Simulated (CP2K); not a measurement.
# IPEA1-xTB run of BHTeCl2 (SMILES ClB(Cl)[TeH])

Aim: the vertical electron affinity of BHTeCl2 at IPEA1-xTB, from 2 runs. 

The calculation is run with CP2K 2026.2.

3 further runs of the same task are left out: 1 that didn't finish, 2 set aside as unsound or not needed.

### Step 1. The molecule

The species is BHTeCl2 (5 atoms), meant as a singlet with charge 0. As SMILES, `ClB(Cl)[TeH]`. The shape comes from GFN2-xTB, which is rough for such elements, and wasn't checked as a minimum.

Bond lengths: Cl1–B2 1.708 Å, B2–Cl3 1.707 Å, B2–Te4 2.220 Å, Te4–H5 1.640 Å. Angles: Cl1–B2–Cl3 118.4°, Cl1–B2–Te4 120.7°, Cl3–B2–Te4 120.8°, B2–Te4–H5 91.1°.

### Step 2. Energy and gradient at IPEA1-xTB

molecule.inp reads:

```
&GLOBAL
    PROJECT molecule
    RUN_TYPE ENERGY_FORCE
    PRINT_LEVEL MEDIUM
&END GLOBAL

&FORCE_EVAL
    METHOD QUICKSTEP
    &DFT
        CHARGE 0
        MULTIPLICITY 1
        &QS
            METHOD XTB
            EPS_DEFAULT 1.0E-10
            &XTB
                GFN_TYPE TBLITE
                &TBLITE
                    METHOD IPEA1
                &END TBLITE
                CHECK_ATOMIC_CHARGES F
            &END XTB
        &END QS
        &POISSON
            PERIODIC NONE
            POISSON_SOLVER ANALYTIC
        &END POISSON
        &SCF
            SCF_GUESS ATOMIC
            EPS_SCF 1.0E-06
            MAX_SCF 150
            ADDED_MOS 8
            &DIAGONALIZATION
                ALGORITHM STANDARD
            &END DIAGONALIZATION
            &MIXING
                METHOD DIRECT_P_MIXING
                ALPHA 0.4
            &END MIXING
            &SMEAR ON
                METHOD FERMI_DIRAC
                ELECTRONIC_TEMPERATURE [K] 300
            &END SMEAR
        &END SCF
        &PRINT
            &MOMENTS
                PERIODIC F
                REFERENCE COM
                MAX_MOMENT 1
            &END MOMENTS
            &MO ON
                ENERGIES T
                OCCUPATION_NUMBERS T
                NDIGITS 6
                &EACH
                    QS_SCF 0
                &END EACH
                ADD_LAST NUMERIC
            &END MO
            &HIRSHFELD OFF
            &END HIRSHFELD
        &END PRINT
    &END DFT
    &SUBSYS
        &CELL
            ABC [angstrom] 11 11.1 11
            PERIODIC NONE
        &END CELL
        &COORD
            UNIT bohr
            Cl     0.8075745    -0.7091197     3.7647502
            B      0.5097158    -0.9233391     0.5589621
            Cl     2.7792580    -2.5144129    -1.0915625
            Te    -2.8062433     0.7394876    -1.3998524
            H     -1.2903050     3.4073841    -1.8322785
        &END COORD
        &TOPOLOGY
            &CENTER_COORDINATES
            &END CENTER_COORDINATES
        &END TOPOLOGY
    &END SUBSYS
    &PRINT
        &FORCES ON
        &END FORCES
    &END PRINT
&END FORCE_EVAL
```

Run with:

```sh
OMP_NUM_THREADS=1 cp2k.psmp -i molecule.inp > molecule.out 2>&1
```

Output:

```text
CP2K| version string:                                       CP2K version 2026.2
[...]
 GLOBAL| Method name                                                        CP2K
[...]
 GLOBAL| Run type                                                   ENERGY_FORCE
[...]
                             - Atoms:                                          5
[...]
                             - Spherical basis functions:                     34
[...]
 Number of electrons:                                                         24
[...]
  *** SCF run converged in    16 steps ***
[...]
  Fermi energy:                                                -0.32554996954008
[...]
 TB_DIPOLE| Moment [Debye]         -0.02856999       0.77677404      -0.31448042
 TB_DIPOLE| Derivative [a.u.]       0.00000000       0.00000000       0.00000000
[...]
 ENERGY| Total FORCE_EVAL ( QS ) energy [hartree]            -14.664434388789482
 FORCES| Atomic forces [hartree/bohr]
 FORCES|   Atom     x               y               z               |f|
 FORCES|      1  3.54851524E-04 -2.51635331E-03 -1.82985457E-02   1.84741638E-02
 FORCES|      2 -1.95594327E-03 -4.63945873E-04 -2.81265440E-04   2.02979558E-03
 FORCES|      3 -1.14822658E-02  8.69710197E-03  1.12417772E-02   1.82718244E-02
 FORCES|      4  1.85762313E-02  2.52859757E-03  6.60842277E-03   1.98781645E-02
 FORCES|      5 -5.49287368E-03 -8.24540035E-03  7.29611219E-04   9.93431531E-03
 FORCES| Sum     1.01481323E-16  7.28583860E-17  1.33140027E-16
 FORCES| Total atomic force                                       1.82573465E-16
[...]
```

Run time: 0.42 s. Hardware: 1 thread of Arm Neoverse N1, shared host; peak memory 0.14 GiB.

### Step 3. The doublet anion, same level

calc.inp reads:

```
&GLOBAL
  PROJECT calc
  RUN_TYPE ENERGY_FORCE
  PRINT_LEVEL MEDIUM
&END GLOBAL

&FORCE_EVAL
  METHOD Quickstep
  &DFT
    CHARGE -1
    MULTIPLICITY 2
    UKS T
    &QS
      METHOD XTB
      EPS_DEFAULT 1.0E-10
      &XTB
        GFN_TYPE TBLITE
        &TBLITE
          METHOD IPEA1
        &END TBLITE
        CHECK_ATOMIC_CHARGES F
      &END XTB
    &END QS
    &POISSON
      PERIODIC NONE
      POISSON_SOLVER ANALYTIC
    &END POISSON
    &SCF
      SCF_GUESS ATOMIC
      EPS_SCF 1.0E-06
      MAX_SCF 150
      ADDED_MOS 2
      &DIAGONALIZATION
        ALGORITHM STANDARD
      &END DIAGONALIZATION
      &MIXING
        METHOD DIRECT_P_MIXING
        ALPHA 0.4
      &END MIXING
      &SMEAR ON
        METHOD FERMI_DIRAC
        ELECTRONIC_TEMPERATURE [K] 300
      &END SMEAR
    &END SCF
    ! extra output
    &PRINT
      &MOMENTS
        PERIODIC F
        REFERENCE COM
        MAX_MOMENT 1
      &END MOMENTS
      &MO ON
        ENERGIES T
        OCCUPATION_NUMBERS T
        NDIGITS 6
        &EACH
          QS_SCF 0
        &END EACH
        ADD_LAST NUMERIC
      &END MO
      &HIRSHFELD OFF
      &END HIRSHFELD
    &END PRINT
  &END DFT
  ! structure
  &SUBSYS
    &CELL
      ABC 11 11.1 11
      PERIODIC NONE
    &END CELL
    &COORD
      UNIT bohr
      Cl     0.8075745    -0.7091197     3.7647502
      B      0.5097158    -0.9233391     0.5589621
      Cl     2.7792580    -2.5144129    -1.0915625
      Te    -2.8062433     0.7394876    -1.3998524
      H     -1.2903050     3.4073841    -1.8322785
    &END COORD
    &TOPOLOGY
      &CENTER_COORDINATES
      &END CENTER_COORDINATES
    &END TOPOLOGY
  &END SUBSYS
  &PRINT
    &FORCES ON
    &END FORCES
  &END PRINT
&END FORCE_EVAL
```

Run with:

```sh
OMP_NUM_THREADS=1 cp2k.psmp calc.inp > calc.out
```

Output:

```text
CP2K| version string:                                       CP2K version 2026.2
[...]
 GLOBAL| Method name                                                        CP2K
[...]
 GLOBAL| Run type                                                   ENERGY_FORCE
[...]
                             - Atoms:                                          5
[...]
                             - Spherical basis functions:                     34
[...]
 Number of electrons:                                                         13
[...]
  *** SCF run converged in    10 steps ***
[...]
  Fermi energy:                                                -0.11878437046757
[...]
 TB_DIPOLE| Moment [Debye]         -2.12725740       1.28945108      -1.34572137
 TB_DIPOLE| Derivative [a.u.]       0.00000000       0.00000000       0.00000000
[...]
 ENERGY| Total FORCE_EVAL ( QS ) energy [hartree]            -14.870674193666463
 FORCES| Atomic forces [hartree/bohr]
 FORCES|   Atom     x               y               z               |f|
 FORCES|      1  1.88975044E-04 -6.26942237E-03  2.10546623E-02   2.19690731E-02
 FORCES|      2 -2.45138545E-02  2.91623999E-02 -2.03444860E-02   4.31888034E-02
 FORCES|      3  1.18713800E-02 -1.69973368E-02 -7.73582814E-03   2.21287631E-02
 FORCES|      4  1.45998299E-02 -1.71283249E-02  1.22184455E-02   2.56090796E-02
 FORCES|      5 -2.14633038E-03  1.12326842E-02 -5.19279359E-03   1.25596590E-02
 FORCES| Sum     2.34187669E-17  2.94902991E-17  4.42354486E-17
 FORCES| Total atomic force                                       5.80938147E-17
[...]
```

Run time: 0.42 s. Hardware: 1 thread of Arm Neoverse N1, shared host; peak memory 0.14 GiB.

### Step 4. What came out

At IPEA1-xTB:

| quantity | value |
| --- | --- |
| singlet BHTeCl2: total energy | -14.66443 Eh |
| singlet BHTeCl2: dipole moment (from atomic charges alone) | 0.84 D |
| singlet BHTeCl2: HOMO energy | -10.58 eV |
| singlet BHTeCl2: LUMO energy | -7.96 eV |
| singlet BHTeCl2: HOMO–LUMO gap | 2.61 eV |
| singlet BHTeCl2: largest force on an atom | 1.022 eV/Å |
| doublet anion: total energy | -14.87067 Eh |
| doublet anion: HOMO energy (highest over α and β) | -3.41 eV |
| doublet anion: LUMO energy (lowest over α and β) | -3.05 eV |
| doublet anion: largest force on an atom | 2.221 eV/Å |
| vertical electron affinity (to the doublet anion) | 5.612 eV |

At fixed nuclei the extra electron is bound by 5.61 eV (129 kcal/mol). The largest force (singlet BHTeCl2) is 1.02 eV/Å: the shape isn't a stationary point for this species at this level. No empirical shift is applied, and without it xTB methods put this difference several eV too high. The dipole (singlet BHTeCl2) comes from point charges on the atoms alone, without atomic dipoles, so it is partial.
